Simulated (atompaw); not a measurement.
# Silver: generating and testing a PAW (atompaw) potential

Task: generate the file, and judge it by its logarithmic derivatives, its ghosts and its cutoff.

Program: atompaw 4.2.0.5. Reference atom: PBE, scalar-relativistic, spherical and spin-unpolarised. All values are calculated.

### 1 The atom and the settings

Typed settings, in words:

| Property | Result |
| --- | --- |
| element | silver (Ag, Z = 47) |
| type | PAW |
| frozen core | [Ar] 3d10 |
| valence charge | 19 |
| reference configuration | 4s2 4p6 4d10 5s1 5p0 |
| partial waves | 4s (bound); 5s (bound); 4p (bound); 5p (bound, empty); 4d (bound); 4d channel at 4.8 Ry |
| local potential | troulliermartins scheme with l = 3 at 0 Ry, radius 1.65 bohr |
| core correction | smooth core density matched at 1.50 bohr |
| augmentation charge | besselshape compensation charge, radius 1.26 bohr; PAW radius 1.90 bohr; waves and projectors: bloechl |

The nodes and maxima of the atom's own shells, from an earlier all-electron run, set the scale for the radii.

All-electron outer shells of the reference configuration (PBE, scalar-relativistic, ld1.x):

| shell | level (eV) | outermost node (bohr) | outermost maximum (bohr) |
| --- | --- | --- | --- |
| 3p | -557.49 | 0.15 | 0.32 |
| 3d | -358.48 | – | 0.27 |
| 4s | -95.05 | 0.44 | 0.82 |
| 4p | -58.57 | 0.44 | 0.87 |
| 4d | -7.44 | 0.43 | 1.04 |
| 5s | -4.40 | 1.11 | 2.49 |
| 5p | -0.74 | 1.25 | 3.86 |

### 2 Generation

The input, Ag.input:

```
Ag 47
GGA-PBE scalarrelativistic loggrid 1500 logderivrange -9 5 351
5 5 4 0 0 0
5 0 1
5 1 0
0 0 0
c
c
c
v
v
c
c
v
v
c
v
2
1.90 1.26 1.65 1.50
n
n
y
4.8
n
bloechl besselshape
3 0 troulliermartins
PWSCFOUT
UPFDX 0.0125d0 UPFXMIN -7.d0 UPFZMESH 47.d0
END
```

Launch:

```console
$ atompaw < Ag.input > Ag.log
```

The output, the file Ag (summary file):

```text
 Completed calculations for Ag (AE)

 Exchange-correlation type: GGA, Perdew-Burke-Ernzerhof

 Radial integration grid is logarithmic 
 r0 =   1.8425370E-04 h =   8.6599239E-03   n =      1500 rmax =   8.0000000E+01

 Scalar relativistic calculation

 AEatom converged in  31 iterations
   nz     =  47.00
   delta  =       1.923919166737E-15

 All Electron Orbital energies:         
  n  l      occupancy      energy
  1  0      2.0000000E+00 -1.8617536E+03
  2  0      2.0000000E+00 -2.7411531E+02
  3  0      2.0000000E+00 -5.0252301E+01
  4  0      2.0000000E+00 -6.9861777E+00
  5  0      1.0000000E+00 -3.2376010E-01
  2  1      6.0000000E+00 -2.4586873E+02
  3  1      6.0000000E+00 -4.0974988E+01
  4  1      6.0000000E+00 -4.3046156E+00
  5  1      0.0000000E+00 -5.4127496E-02
  3  2      1.0000000E+01 -2.6347600E+01
  4  2      1.0000000E+01 -5.4708985E-01

 Total energy
   Total                    :   -10632.06975546532522

 ---
 Completed calculations for Ag (SC)

 Exchange-correlation type: GGA, Perdew-Burke-Ernzerhof

 Radial integration grid is logarithmic 
 r0 =   1.8425370E-04 h =   8.6599239E-03   n =      1500 rmax =   8.0000000E+01

 Scalar relativistic calculation

 SCatom converged in   6 iterations
   nz     =  47.00
   delta  =       6.002157764768E-17

 Valence Electron Orbital energies:         
  n  l      occupancy      energy
   4  0      2.0000000E+00 -6.9861777E+00
   5  0      1.0000000E+00 -3.2376010E-01
   4  1      6.0000000E+00 -4.3046156E+00
   5  1      0.0000000E+00 -5.4127497E-02
   4  2      1.0000000E+01 -5.4708986E-01

 Total energy
   Total                    :   -10632.06975551047435
   Valence                  :     -557.19578326664714

 PAW parameters: 
       lmax =            2
         rc =    1.9145938598237779     
        irc =         1069
   rc_shape =    1.2633659771440537     
    rc_vloc =    1.6524706749619704     
    rc_core =    1.5023059686913971     
   Vloc: Norm-conserving Troullier-Martins with l= 3;e=   0.0000E+00
   Projector type: Bloechl + Gram-Schmidt ortho.
   Bessel compensation charge shape zeroed at   1.2634E+00

 Number of basis functions     6
 No.   n  nodes  l      Energy         Cp coeff         Occ
  1    4    3    0   -0.6986178E+01 -0.1672481E+02  0.2000000E+01
  2    5    4    0   -0.3237601E+00 -0.2108114E+02  0.1000000E+01
  3    4    2    1   -0.4304616E+01 -0.1049890E+02  0.6000000E+01
  4    5    3    1   -0.5412750E-01 -0.1309029E+02  0.0000000E+00
  5    4    1    2   -0.5470899E+00 -0.4846308E+01  0.1000000E+02
  6  999    2    2    0.4800000E+01 -0.5883577E+01  0.0000000E+00

 Eigenvalues of overlap operator (in the basis of projectors):
    1        8.47941016E-02
    2        3.31236639E-01
    3        6.76965684E-01
    4        2.55684724E+00
    5        8.66942816E+00
    6        2.75580321E+01

 Orbital leakage outside PAW augmentation regions
   orb  is_core?  %out_of_sphere
   1 0    T           0.00
   2 0    T           0.00
   3 0    T           0.00
   4 0    F           0.66
   5 0    F          86.99
   2 1    T           0.00
   3 1    T           0.00
   4 1    F           2.02
   5 1    F          97.60
   3 2    T           0.00
   4 2    F          18.88

 Summary of PAW energies
   Total valence energy     :   -557.19578697832458
   Smooth energy            :    351.32899384576791
   One center               :   -908.52478082409255
   Smooth kinetic           :    192.93429897596465
   Vloc energy              :     35.02563440909363
   Smooth exch-corr         :    -60.08374777356876
   One-center xc            :   -238.08229674006049

  Detected negative values for pseudo core + nhat
    which may cause trouble 
  Please try reducing rc_core and or adjusting compensation charge shape
```

It took 7.3 s on 1 thread, shared host.

Partial waves on a coarse radial grid (AE all-electron, PS pseudo):

| r (bohr) | 5s AE | 5s PS | 4d AE | 4d PS |
| --- | --- | --- | --- | --- |
| 0.073 | -0.1005 | -0.0593 | -0.1223 | 0.0024 |
| 0.146 | -0.0240 | -0.1156 | -0.3560 | 0.0184 |
| 0.219 | 0.1322 | -0.1662 | -0.4487 | 0.0590 |
| 0.292 | 0.1666 | -0.2079 | -0.3749 | 0.1305 |
| 0.365 | 0.0948 | -0.2383 | -0.1969 | 0.2330 |
| 0.438 | -0.0204 | -0.2553 | 0.0221 | 0.3602 |
| 0.512 | -0.1326 | -0.2577 | 0.2422 | 0.5027 |
| 0.585 | -0.2138 | -0.2455 | 0.4342 | 0.6428 |
| 0.658 | -0.2582 | -0.2201 | 0.5915 | 0.7688 |
| 0.731 | -0.2674 | -0.1839 | 0.7121 | 0.8703 |
| 0.804 | -0.2472 | -0.1395 | 0.7978 | 0.9415 |
| 0.877 | -0.2050 | -0.0899 | 0.8534 | 0.9817 |
| 0.950 | -0.1481 | -0.0375 | 0.8840 | 0.9939 |
| 1.023 | -0.0822 | 0.0159 | 0.8949 | 0.9839 |
| 1.096 | -0.0124 | 0.0689 | 0.8908 | 0.9583 |
| 1.169 | 0.0581 | 0.1213 | 0.8756 | 0.9230 |
| 1.242 | 0.1267 | 0.1725 | 0.8526 | 0.8831 |
| 1.315 | 0.1917 | 0.2226 | 0.8241 | 0.8419 |
| 1.388 | 0.2522 | 0.2714 | 0.7921 | 0.8015 |
| 1.462 | 0.3084 | 0.3191 | 0.7575 | 0.7619 |
| 1.535 | 0.3584 | 0.3637 | 0.7225 | 0.7244 |
| 1.608 | 0.4030 | 0.4053 | 0.6872 | 0.6880 |
| 1.681 | 0.4425 | 0.4433 | 0.6524 | 0.6526 |
| 1.754 | 0.4768 | 0.4770 | 0.6183 | 0.6184 |
| 1.827 | 0.5065 | 0.5066 | 0.5853 | 0.5853 |
| 1.900 | 0.5319 | 0.5319 | 0.5535 | 0.5535 |

### 3 Scattering by logarithmic derivatives

Taken from the files of the generation run. The phase is arctan(r·u′/u) with u = r·R, unwrapped, with energies in Ry. A pole is an energy at which the radial function vanishes at the test radius. The pseudo phase is shifted by a multiple of π to meet the all-electron one at the reference energy. Levels narrower than the energy grid can be missing from the poles. The last column is the largest difference on the grid between −1 and +1 Ry.

| channel | radius (bohr) | reference (Ry) | poles AE | poles PS | window around the reference with phases within 0.05 rad (Ry) | largest difference near zero (rad) |
| --- | --- | --- | --- | --- | --- | --- |
| s | 1.92 | -0.32 | -6.83 | -6.83, 4.36 | below 1.9 | 0.020 |
| p | 1.92 | -0.05 | -3.99 | -3.99 | the whole range | 0.001 |
| d | 1.92 | -0.55 | 0.42 | 0.42 | the whole range | 0.000 |

Phases (rad) along the scan:

| E (Ry) | s AE | s PS | p AE | p PS |
| --- | --- | --- | --- | --- |
| -9.00 | 1.357 | 1.355 | 1.377 | 1.377 |
| -8.52 | 1.340 | 1.338 | 1.369 | 1.369 |
| -8.04 | 1.311 | 1.309 | 1.360 | 1.360 |
| -7.56 | 1.231 | 1.228 | 1.349 | 1.349 |
| -7.08 | -0.814 | -0.816 | 1.335 | 1.335 |
| -6.60 | -1.668 | -1.669 | 1.317 | 1.317 |
| -6.12 | -1.733 | -1.734 | 1.292 | 1.291 |
| -5.64 | -1.764 | -1.765 | 1.248 | 1.248 |
| -5.16 | -1.786 | -1.787 | 1.149 | 1.148 |
| -4.68 | -1.806 | -1.807 | 0.580 | 0.579 |
| -4.20 | -1.826 | -1.828 | -1.436 | -1.436 |
| -3.72 | -1.848 | -1.850 | -1.654 | -1.654 |
| -3.24 | -1.873 | -1.875 | -1.725 | -1.726 |
| -2.76 | -1.904 | -1.906 | -1.768 | -1.768 |
| -2.28 | -1.942 | -1.943 | -1.802 | -1.802 |
| -1.80 | -1.990 | -1.992 | -1.834 | -1.834 |
| -1.32 | -2.057 | -2.058 | -1.869 | -1.869 |
| -0.84 | -2.151 | -2.152 | -1.909 | -1.909 |
| -0.36 | -2.296 | -2.296 | -1.958 | -1.958 |
| 0.12 | -2.533 | -2.534 | -2.022 | -2.022 |
| 0.60 | -2.923 | -2.933 | -2.111 | -2.111 |
| 1.08 | -3.439 | -3.470 | -2.244 | -2.245 |
| 1.56 | -3.877 | -3.923 | -2.458 | -2.463 |
| 2.04 | -4.152 | -4.203 | -2.811 | -2.826 |
| 2.52 | -4.318 | -4.374 | -3.311 | -3.342 |
| 3.00 | -4.425 | -4.488 | -3.779 | -3.815 |
| 3.48 | -4.498 | -4.574 | -4.086 | -4.119 |
| 3.96 | -4.552 | -4.648 | -4.271 | -4.300 |
| 4.44 | -4.593 | -4.727 | -4.388 | -4.415 |
| 4.92 | -4.626 | -4.838 | -4.468 | -4.494 |

### 4 Plane-wave convergence, by spherical Bessel functions

A separate test, outside the generator: the pseudo-atom's Hamiltonian at the reference potential is diagonalised in spherical Bessel functions j_l(qr) that vanish at 20 bohr, with q² up to the cutoff.

All-electron valence levels (Ry): 4s -6.9862, 5s -0.3238, 4p -4.3046, 5p -0.0541, 4d -0.5471. The lowest levels of each channel (Ry) by cutoff; the last column sums, over occupied levels, occupation times the distance from the level at 400 Ry. A positive value at high cutoff is not a bound level.

| cutoff (Ry) | s #1 | s #2 | p #1 | p #2 | d #1 | f #1 | Σ f·Δε (mRy) |
| --- | --- | --- | --- | --- | --- | --- | --- |
| 8 | -2.3896 | -0.1970 | -0.6458 | 0.0119 | 0.0585 | 0.1105 | 37329.0 |
| 15 | -5.5264 | -0.3071 | -1.9003 | -0.0191 | 0.0570 | 0.1105 | 23403.0 |
| 25 | -6.8207 | -0.3202 | -3.6143 | -0.0453 | -0.0073 | 0.1105 | 9873.9 |
| 40 | -6.9667 | -0.3232 | -4.2381 | -0.0528 | -0.4284 | 0.1105 | 1625.0 |
| 60 | -6.9755 | -0.3234 | -4.3022 | -0.0540 | -0.5414 | 0.1105 | 93.0 |
| 90 | -6.9854 | -0.3237 | -4.3035 | -0.0540 | -0.5469 | 0.1105 | 10.0 |
| 120 | -6.9861 | -0.3238 | -4.3045 | -0.0540 | -0.5470 | 0.1105 | 1.5 |
| 140 | -6.9862 | -0.3238 | -4.3046 | -0.0540 | -0.5471 | 0.1105 | 0.5 |
| 180 | -6.9862 | -0.3238 | -4.3046 | -0.0540 | -0.5471 | 0.1105 | 0.0 |
| 400 | -6.9862 | -0.3238 | -4.3046 | -0.0540 | -0.5471 | 0.1105 | 0.0 |

The sum stays within 10 mRy from 90 Ry and within 1 mRy from 140 Ry. The sum leaves out empty levels, which can need more. Ghost test: no level below the all-electron spectrum of its channel (s, p, d, f tested).

### 5 Results

```
                                                quantity                                      value
               cutoffs for 10 and 1 mRy, occupied levels                           90 Ry and 140 Ry
                                            bound ghosts                                 none found
largest phase difference near zero energy, channels read                                  0.020 rad
         lowest eigenvalue of the overlap (Bessel basis)                                  0.288 (s)
        share of valence orbitals outside the PAW sphere  4s 1 %, 5s 87 %, 4p 2 %, 5p 98 %, 4d 19 %
                                                UPF file                                not written
```

In words: By its cutoff, 90 Ry for the looser tolerance, it is hard. It is free of bound ghosts as far as tested. Near zero energy the phases of the channels with partial waves agree within 0.020 rad. The pseudo core plus compensation charge is negative at some radii, so no UPF file was written.
